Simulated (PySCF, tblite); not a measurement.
**C5H11FGeO2: geometry, infrared bands and NMR shifts**

Aim: predict the infrared bands and NMR shifts of C5H11FGeO2 (`C[O][GeH2][O]CC1(F)CC1`).

The runs use tblite 0.8.0 and PySCF 2.14.0, with density-fitted response routines of our own; the level of theory stands in each step. All values are computed, except where a source is named. Atoms count from 0, in the outputs and in this text.

### Step 1. The starting structure

20 atoms, charge 0, multiplicity 1; geometry from: force field or distance geometry start.

Bonds of the start (Å): C0–O1 1.40, O1–Ge2 1.79, Ge2–O3 1.79, O3–C4 1.38, C4–C5 1.52, C5–F6 1.37, C5–C7 1.53, C7–C8 1.50, C8–C5 1.49, C0–H9 1.09, C0–H10 1.10, C0–H11 1.12, Ge2–H12 1.55, Ge2–H13 1.56, C4–H14 1.14, C4–H15 1.10, C7–H16 1.12, C7–H17 1.11, C8–H18 1.10, C8–H19 1.12.

### Step 2. Geometry optimisation with GFN2-xTB

Job settings and geometry (Å):

```
{"job": {"kind": "relax", "xc": "GFN2-xTB", "basis": "xTB"}, "charge": 0, "multiplicity": 1}
C      3.691300     0.782300    -0.244100
O      2.342300     0.671000     0.132400
Ge     1.727700    -0.972100    -0.234800
O     -0.010900    -0.901700    -0.644900
C     -0.616400     0.257800    -0.192400
C     -2.080700     0.216200    -0.585300
F     -2.326100     0.116600    -1.931300
C     -2.833200    -0.792700     0.281800
C     -3.137500     0.674200     0.358200
H      4.227300     1.455700     0.423100
H      4.152900    -0.216000    -0.188700
H      3.729600     1.125200    -1.308300
H      2.579400    -1.553800    -1.388000
H      1.994400    -1.907800     0.987700
H     -0.177800     1.083200    -0.836600
H     -0.441500     0.483000     0.871800
H     -2.296500    -1.205800     1.177700
H     -3.458400    -1.483000    -0.328000
H     -2.925700     1.235600     1.285900
H     -4.145600     0.942600    -0.048800
```

On the command line:

```console
OMP_NUM_THREADS=1 python probes_run.py task.json out
```

One launch serves the whole session: the jobs run in the order shown.

The program printed:

```text
step      E/eV     max force
  0    -845.58022    3.097
  1    -845.88423    1.037
  2    -846.01126    0.858
  3    -846.08442    0.585
  4    -846.13282    0.584
  5    -846.17236    0.460
  6    -846.20884    0.469
  7    -846.24052    0.446
  8    -846.26801    0.424
  9    -846.28902    0.360
 10    -846.30264    0.254
 11    -846.31181    0.254
 12    -846.32138    0.268
 13    -846.33547    0.311
 14    -846.35371    0.340
 15    -846.37070    0.309
 16    -846.38202    0.224
 17    -846.38986    0.220
 18    -846.39654    0.189
 19    -846.40252    0.158
 20    -846.40675    0.127
 21    -846.40934    0.102
 22    -846.41119    0.096
 23    -846.41276    0.084
 24    -846.41395    0.071
 25    -846.41473    0.061
 26    -846.41529    0.054
 27    -846.41586    0.047
 28    -846.41655    0.075
 29    -846.41736    0.076
 30    -846.41819    0.071
 31    -846.41901    0.076
 32    -846.41992    0.077
 33    -846.42103    0.081
 34    -846.42241    0.099
 35    -846.42399    0.124
 36    -846.42578    0.107
 37    -846.42782    0.127
 38    -846.42996    0.121
 39    -846.43182    0.109
 40    -846.43306    0.097
 41    -846.43387    0.067
 42    -846.43459    0.069
 43    -846.43532    0.062
 44    -846.43596    0.069
 45    -846.43642    0.065
 46    -846.43682    0.048
 47    -846.43719    0.044
 48    -846.43763    0.053
 49    -846.43789    0.040
 50    -846.43814    0.033
 51    -846.43833    0.031
 52    -846.43852    0.034
 53    -846.43870    0.032
 54    -846.43885    0.025
 55    -846.43895    0.024
 56    -846.43903    0.018
 57    -846.43909    0.020
 58    -846.43916    0.017
 59    -846.43923    0.019
 60    -846.43931    0.024
 61    -846.43943    0.032
 62    -846.43956    0.032
 63    -846.43973    0.031
 64    -846.43990    0.028
 65    -846.44011    0.038
 66    -846.44035    0.041
 67    -846.44060    0.037
 68    -846.44085    0.040
 69    -846.44116    0.047
 70    -846.44160    0.082
 71    -846.44232    0.105
 72    -846.44345    0.097
 73    -846.44505    0.087
 74    -846.44644    0.120
 75    -846.44658    0.257
 76    -846.44874    0.225
 77    -846.45071    0.103
 78    -846.45299    0.070
 79    -846.45598    0.123
 80    -846.45818    0.125
 81    -846.45945    0.068
 82    -846.46025    0.122
 83    -846.46123    0.087
 84    -846.46348    0.081
 85    -846.46455    0.097
 86    -846.46626    0.115
 87    -846.46778    0.129
 88    -846.46911    0.072
 89    -846.46970    0.156
 90    -846.47074    0.078
 91    -846.47141    0.051
 92    -846.47224    0.050
 93    -846.47282    0.059
 94    -846.47343    0.055
 95    -846.47402    0.063
 96    -846.47471    0.061
 97    -846.47538    0.073
 98    -846.47589    0.062
 99    -846.47628    0.077
100    -846.47669    0.051
101    -846.47734    0.068
102    -846.47791    0.082
103    -846.47876    0.072
104    -846.47964    0.075
105    -846.48020    0.105
106    -846.48133    0.081
107    -846.48217    0.074
108    -846.48310    0.103
109    -846.48422    0.064
110    -846.48501    0.057
111    -846.48593    0.078
112    -846.48651    0.055
113    -846.48729    0.069
114    -846.48821    0.075
115    -846.48923    0.104
116    -846.49082    0.092
117    -846.49299    0.081
118    -846.49472    0.116
119    -846.49056    0.356
120    -846.49710    0.083
121    -846.49833    0.075
122    -846.50110    0.155
123    -846.50280    0.082
124    -846.50583    0.103
125    -846.50746    0.134
126    -846.51086    0.121
127    -846.51791    0.227
128    -846.52604    0.237
129    -846.52644    0.470
130    -846.53949    0.168
131    -846.54629    0.146
132    -846.55586    0.233
133    -846.56165    0.193
134    -846.57308    0.209
135    -846.57871    0.336
136    -846.59089    0.261
137    -846.59832    0.349
138    -846.61173    0.180
139    -846.61921    0.250
140    -846.62489    0.200
141    -846.63068    0.166
142    -846.63601    0.144
143    -846.63948    0.152
144    -846.64374    0.137
145    -846.64759    0.116
146    -846.65099    0.142
147    -846.65362    0.153
148    -846.65584    0.144
149    -846.65803    0.114
150    -846.66063    0.118
151    -846.66401    0.143
152    -846.66841    0.152
153    -846.67311    0.143
154    -846.67744    0.166
155    -846.68126    0.134
156    -846.68464    0.155
157    -846.68765    0.115
158    -846.68880    0.097
159    -846.68999    0.069
160    -846.69069    0.070
161    -846.69145    0.059
162    -846.69202    0.051
163    -846.69272    0.050
164    -846.69335    0.049
165    -846.69400    0.057
166    -846.69467    0.070
167    -846.69544    0.069
168    -846.69621    0.066
169    -846.69682    0.045
170    -846.69723    0.050
171    -846.69754    0.051
172    -846.69789    0.040
173    -846.69828    0.033
174    -846.69869    0.042
175    -846.69911    0.042
176    -846.69953    0.040
177    -846.69987    0.030
178    -846.70013    0.025
179    -846.70035    0.032
180    -846.70064    0.045
181    -846.70102    0.058
182    -846.70142    0.060
183    -846.70179    0.059
184    -846.70214    0.046
185    -846.70253    0.039
186    -846.70305    0.048
187    -846.70366    0.055
188    -846.70420    0.041
189    -846.70459    0.045
190    -846.70491    0.034
191    -846.70521    0.028
192    -846.70539    0.028
193    -846.70549    0.024
194    -846.70560    0.022
195    -846.70571    0.025
196    -846.70582    0.026
197    -846.70594    0.026
198    -846.70612    0.031
199    -846.70643    0.045
200    -846.70691    0.048
201    -846.70769    0.065
202    -846.70849    0.079
203    -846.70927    0.066
204    -846.70999    0.068
205    -846.71096    0.076
206    -846.71188    0.070
207    -846.71287    0.080
208    -846.71398    0.072
209    -846.71475    0.103
210    -846.71536    0.119
211    -846.71597    0.051
212    -846.71642    0.062
213    -846.71698    0.081
214    -846.71746    0.072
215    -846.71797    0.059
216    -846.71846    0.044
217    -846.71881    0.070
218    -846.71932    0.058
219    -846.71974    0.035
220    -846.72026    0.058
221    -846.72050    0.048
222    -846.72071    0.045
223    -846.72092    0.049
224    -846.72108    0.034
225    -846.72123    0.033
226    -846.72136    0.041
227    -846.72148    0.019
228    -846.72156    0.017
229    -846.72164    0.019
230    -846.72168    0.020
231    -846.72175    0.014
232    -846.72181    0.016
233    -846.72188    0.018
234    -846.72194    0.018
235    -846.72202    0.030
236    -846.72209    0.024
237    -846.72220    0.019
238    -846.72228    0.025
239    -846.72246    0.036
240    -846.72270    0.039
241    -846.72304    0.029
242    -846.72336    0.032
243    -846.72347    0.107
244    -846.72373    0.033
245    -846.72394    0.029
246    -846.72415    0.031
247    -846.72454    0.036
248    -846.72480    0.038
249    -846.72527    0.047
250    -846.72582    0.049
251    -846.72632    0.042
252    -846.72657    0.064
253    -846.72679    0.043
254    -846.72712    0.030
255    -846.72742    0.026
256    -846.72766    0.030
257    -846.72775    0.020
258    -846.72782    0.020
259    -846.72785    0.014
260    -846.72788    0.010
261    -846.72789    0.008
```

Along the way: (not every step is listed)

| step | energy from step 0 (eV) | largest force (eV/Å) |
| --- | --- | --- |
| 0 | 0.0000 | 3.0966 |
| 1 | -0.3040 | 1.0371 |
| 2 | -0.4310 | 0.8585 |
| 3 | -0.5042 | 0.5848 |
| 4 | -0.5526 | 0.5840 |
| 5 | -0.5921 | 0.4600 |
| 6 | -0.6286 | 0.4692 |
| 7 | -0.6603 | 0.4457 |
| 8 | -0.6878 | 0.4240 |
| 32 | -0.8397 | 0.0769 |
| 56 | -0.8588 | 0.0180 |
| 80 | -0.8780 | 0.1252 |
| 104 | -0.8994 | 0.0752 |
| 128 | -0.9458 | 0.2366 |
| 152 | -1.0882 | 0.1519 |
| 176 | -1.1193 | 0.0397 |
| 200 | -1.1267 | 0.0476 |
| 224 | -1.1409 | 0.0341 |
| 248 | -1.1446 | 0.0384 |
| 256 | -1.1474 | 0.0302 |
| 257 | -1.1475 | 0.0199 |
| 258 | -1.1476 | 0.0195 |
| 259 | -1.1476 | 0.0136 |
| 260 | -1.1477 | 0.0105 |
| 261 | -1.1477 | 0.0081 |

Distances of close pairs at the start and the end, largest changes first:

| bond | before (Å) | after (Å) | change (Å) |
| --- | --- | --- | --- |
| Ge2–H13 | 1.562 | 1.500 | -0.063 |
| C7–H16 | 1.123 | 1.078 | -0.045 |
| C8–H19 | 1.120 | 1.079 | -0.041 |
| C4–H14 | 1.135 | 1.097 | -0.038 |
| Ge2–H12 | 1.547 | 1.511 | -0.037 |
| C5–C7 | 1.528 | 1.492 | -0.036 |
| O1–Ge2 | 1.792 | 1.757 | -0.036 |
| Ge2–O3 | 1.788 | 1.752 | -0.036 |

The next job starts from the end point, and lists it.

### Step 3. Vibrational analysis with GFN2-xTB

Job settings and geometry (Å):

```
{"job": {"kind": "ir", "xc": "GFN2-xTB", "basis": "xTB"}, "charge": 0, "multiplicity": 1}
C      3.198061     0.945301    -0.883728
O      2.392392     0.279747     0.063899
Ge     1.561770    -1.255939    -0.128576
O      0.264477    -1.182925     1.046585
C     -0.592621    -0.077941     1.186385
C     -1.418240     0.146552    -0.053000
F     -0.578574     0.404110    -1.124243
C     -2.655193    -0.625051    -0.370207
C     -2.734985     0.846720    -0.058681
H      2.734469     0.955523    -1.872109
H      3.316830     1.972777    -0.536040
H      4.182888     0.478568    -0.960908
H      1.120544    -1.444311    -1.560901
H      2.355566    -2.397047     0.434111
H     -0.009868     0.828845     1.389277
H     -1.251955    -0.280959     2.035870
H     -3.006331    -1.334975     0.361605
H     -2.803560    -0.931434    -1.393922
H     -3.146747     1.160498     0.887591
H     -2.934071     1.522617    -0.875743
```

The program printed:

```text
mode    cm-1     km/mol
  1      25.1      3.44
  2      38.9      2.07
  3      77.1      1.39
  4      85.8      0.10
  5      97.9      3.86
  6     132.0     19.13
  7     184.7      1.20
  8     230.3      4.38
  9     279.4     17.98
 10     323.2      6.07
 11     334.0      4.29
 12     405.6     11.47
 13     475.2     98.25
 14     485.9     76.19
 15     544.0     60.35
 16     553.8     96.36
 17     597.6     38.80
 18     687.0    177.44
 19     753.5     42.39
 20     789.0      0.45
 21     805.1    149.68
 22     889.6     15.17
 23     914.3      5.91
 24     946.3     20.70
 25    1015.7     26.25
 26    1048.1      1.45
 27    1056.6    174.36
 28    1064.8      0.20
 29    1072.8    107.12
 30    1093.6     17.11
 31    1133.7      1.24
 32    1138.3      0.11
 33    1143.0      5.81
 34    1203.6     43.93
 35    1233.7     41.37
 36    1316.4     11.21
 37    1380.2      5.32
 38    1414.0      0.70
 39    1414.7      2.11
 40    1452.3      0.58
 41    1479.6     23.33
 42    1480.9      3.81
 43    1485.5      2.30
 44    1882.0    267.90
 45    1983.5    401.91
 46    2902.3     32.89
 47    2941.3     47.63
 48    2942.7     40.88
 49    2954.8     36.08
 50    2977.4     34.65
 51    3097.7      8.18
 52    3100.9     14.57
 53    3107.3      0.25
 54    3123.8     23.00
```

Hardware: 1 thread of Arm Neoverse V1, shared host.

Which atoms move in the most intense modes:

| cm⁻¹ | km/mol | atoms |
| --- | --- | --- |
| 475 | 98.2 | O1 54 %, Ge2 21 % |
| 554 | 96.4 | H13 48 %, H12 29 % |
| 687 | 177.4 | H13 53 %, H12 39 % |
| 805 | 149.7 | H12 58 %, H13 40 % |
| 1057 | 174.4 | O1 31 %, C0 28 %, C4 18 %, O3 15 % |
| 1073 | 107.1 | C4 29 %, O3 26 %, O1 19 %, C0 17 % |
| 1882 | 267.9 | H12 96 % |
| 1984 | 401.9 | H13 96 % |

### Step 4. Nuclear shieldings: PBE0/pcSseg-1

The job, as its differences from that of step 3:

```diff
@@ -1,2 +1,2 @@
-{"job": {"kind": "ir", "xc": "GFN2-xTB", "basis": "xTB"}, "charge": 0, "multiplicity": 1}
+{"job": {"kind": "nmr", "xc": "PBE0", "basis": "pcSseg-1"}, "charge": 0, "multiplicity": 1}
 C      3.198061     0.945301    -0.883728
```

With the program's defaults for keys left out, this is: GIAO PBE0/pcSseg-1 NMR shielding, non-relativistic, gas phase.

The program printed:

```text
coarse grid: 76168 points
cycle   1  E = -2523.1753393029  dE =  6.251e-01  |g| = 1.336e+00  |ddm| = 4.019e+00
cycle   2  E = -2522.7906792919  dE =  3.847e-01  |g| = 1.964e+00  |ddm| = 2.202e+00
cycle   3  E = -2523.3935411491  dE = -6.029e-01  |g| = 2.471e-01  |ddm| = 1.621e+00
cycle   4  E = -2523.4034264418  dE = -9.885e-03  |g| = 8.276e-02  |ddm| = 2.090e-01
cycle   5  E = -2523.4043069850  dE = -8.805e-04  |g| = 1.545e-02  |ddm| = 6.182e-02
cycle   6  E = -2523.4043400441  dE = -3.306e-05  |g| = 6.943e-03  |ddm| = 1.365e-02
cycle   7  E = -2523.4043476399  dE = -7.596e-06  |g| = 1.149e-03  |ddm| = 5.210e-03
final grid: 162192 points
cycle   8  E = -2523.4044661897  dE =  1.937e-07  |g| = 1.763e-03  |ddm| = 3.522e-03
cycle   9  E = -2523.4044651493  dE =  1.040e-06  |g| = 2.988e-03  |ddm| = 3.685e-03
cycle  10  E = -2523.4044667688  dE = -1.620e-06  |g| = 1.769e-04  |ddm| = 2.248e-03
cycle  11  E = -2523.4044667749  dE = -6.106e-09  |g| = 3.099e-05  |ddm| = 1.596e-04
cycle  12  E = -2523.4044667750  dE = -1.301e-10  |g| = 6.018e-06  |ddm| = 2.026e-05
converged SCF energy = -2523.4044667750

GIAO shielding tensors (ppm)
atom      isotropic    diamagn.    paramagn.     s11        s22        s33       span
  0 C      130.576     240.137    -109.561    102.752    103.714    185.263     82.511
  1 O      329.461     405.309     -75.847    273.859    337.329    377.196    103.337
  2 Ge    1315.318    2757.970   -1442.652   1249.884   1308.376   1387.695    137.811
  3 O      295.390     403.575    -108.185    251.060    294.064    341.044     89.984
  4 C      116.265     244.504    -128.238     88.778    111.711    148.306     59.528
  5 C      101.458     239.127    -137.669     56.560     68.468    179.345    122.785
  6 F      379.965     481.063    -101.098    320.393    382.708    436.794    116.401
  7 C      174.388     257.670     -83.282    141.997    173.842    207.325     65.328
  8 C      176.824     257.747     -80.923    149.606    174.546    206.320     56.714
  9 H       28.015      29.653      -1.638     23.485     25.969     34.592     11.108
 10 H       27.592      28.499      -0.907     23.285     24.871     34.621     11.336
 11 H       27.942      26.463       1.479     23.154     25.153     35.519     12.365
 12 H       26.035      30.891      -4.855     19.244     23.053     35.808     16.564
 13 H       26.596      29.447      -2.851     19.457     21.072     39.258     19.802
 14 H       26.572      31.712      -5.140     21.356     26.791     31.569     10.213
 15 H       28.463      31.105      -2.643     22.968     28.952     33.468     10.500
 16 H       31.028      31.880      -0.852     25.971     27.417     39.697     13.726
 17 H       30.584      31.777      -1.193     26.142     27.128     38.481     12.339
 18 H       31.267      31.519      -0.252     25.530     27.897     40.375     14.845
 19 H       30.623      31.283      -0.660     25.644     27.298     38.927     13.283
```

It took 55 s on 1 thread of Arm Neoverse V1, shared host; peak memory 1 GiB.

Shifts follow as δ = σ(reference) − σ, with reference shieldings (ppm) from runs at the same level and on the same kind of geometry: ¹H TMS 31.72, ¹³C TMS 186.9, ¹⁹F CFCl3 170.9, ¹⁷O H2O 336.1, ⁷³Ge GeMe4 1331. The references are single molecules in the gas phase, so shifts against H2O, NH3, PH3, H3PO4 or CFCl3 are not on the usual liquid scales and can be off by tens of ppm. Atoms listed in one row are averaged.

| atoms | environment | σ (ppm) | δ (ppm) |
| --- | --- | --- | --- |
| C5 | three-membered-ring carbon bearing a halogen | 101.5 | 85.5 |
| C4 | sp3 CH2 bonded to O | 116.3 | 70.7 |
| C0 | methyl carbon bonded to O | 130.6 | 56.3 |
| C7, C8 | three-membered-ring carbon | 175.6 | 11.3 |
| H12, H13 | hydrogen on a germanium bonded to 2 O | 26.32 | 5.40 |
| H14, H15 | hydrogen on an sp3 CH2 bonded to O | 27.52 | 4.20 |
| H9, H10, H11 | hydrogen on a methyl carbon bonded to O | 27.85 | 3.87 |
| H17, H19 | hydrogen on a three-membered-ring carbon | 30.60 | 1.11 |
| H16, H18 | hydrogen on a three-membered-ring carbon | 31.15 | 0.57 |
| O3 | oxygen bonded to C, Ge | 295.4 | 40.7 |
| O1 | oxygen bonded to C, Ge | 329.5 | 6.6 |
| Ge2 | germanium bonded to 2 O, 2 H | 1315 | 16 |
| F6 | fluorine on an sp3 carbon | 380.0 | -209.0 |

The run also stored atomic charges by several schemes (e):

| atoms | Mulliken | IAO | Hirshfeld | ESP fit |
| --- | --- | --- | --- | --- |
| C0 | 0.00 | -0.19 | -0.04 | -0.25 |
| O1 | -0.74 | -0.63 | -0.25 | -0.32 |
| Ge2 | 0.95 | 1.07 | 0.46 | 0.63 |
| O3 | -0.72 | -0.62 | -0.25 | -0.44 |
| C4 | 0.18 | -0.06 | -0.01 | -0.12 |
| C5 | 0.04 | 0.28 | 0.08 | 0.29 |
| F6 | -0.32 | -0.31 | -0.09 | -0.18 |
| C7, C8 | -0.20 | -0.31 | -0.10 | -0.33 |

Mayer bond orders: C0–O1 0.92, O1–Ge2 0.79, Ge2–O3 0.84, O3–C4 0.91, C4–C5 1.00, C5–F6 0.86, C5–C7 0.93, C7–C8 0.96, C8–C5 0.95.

Ring of atoms C5, C7, C8: NICS(0) -38.2, NICS(1) -7.8, NICS(1)zz -18.3 ppm (means of both faces; NICS(1) differs between them: -9.2 and -6.4).

The two faces differ (NICS(1)zz -15.1 and -21.6 ppm).

In rings of three or four atoms NICS is ruled by the nearby σ bonds, so it says little on aromaticity.

### Step 5. Results

```
                                                               quantity                             value
                              strongest single infrared mode (GFN2-xTB)             1984 cm⁻¹, 402 km/mol
                                           zero-point energy (GFN2-xTB)                     93.3 kcal/mol
¹³C shifts against TMS (PBE0/pcSseg-1, means over atoms taken as alike)        85.5, 70.7, 56.3, 11.3 ppm
 ¹H shifts against TMS (PBE0/pcSseg-1, means over atoms taken as alike)  5.40, 4.20, 3.87, 1.11, 0.57 ppm
                                 ¹⁷O shifts against H2O (PBE0/pcSseg-1)                     40.7, 6.6 ppm
                              ⁷³Ge shifts against GeMe4 (PBE0/pcSseg-1)                            16 ppm
                               ¹⁹F shifts against CFCl3 (PBE0/pcSseg-1)                        -209.0 ppm
```

What this shows: Over 261 steps the energy fell by 1.148 eV; of the close pairs, Ge2–H13 changed most, 1.562 to 1.500 Å. All 54 modes are real, so the xTB geometry is a minimum. The strongest single mode, at 1984 cm⁻¹, moves mainly H13. GFN2-xTB is a fitted tight-binding method: band positions and strengths are rough. Its intensities can rank the bands wrongly. The most deshielded carbon is C5 (three-membered-ring carbon bearing a halogen), at 85.5 ppm: deshielded by the electronegative neighbour. At PBE0/pcSseg-1: The largest span, 138 ppm, is at Ge2, where the paramagnetic term is -1443 ppm. Spin-orbit coupling is left out, which matters for shieldings and couplings at and beside the heavy atoms.
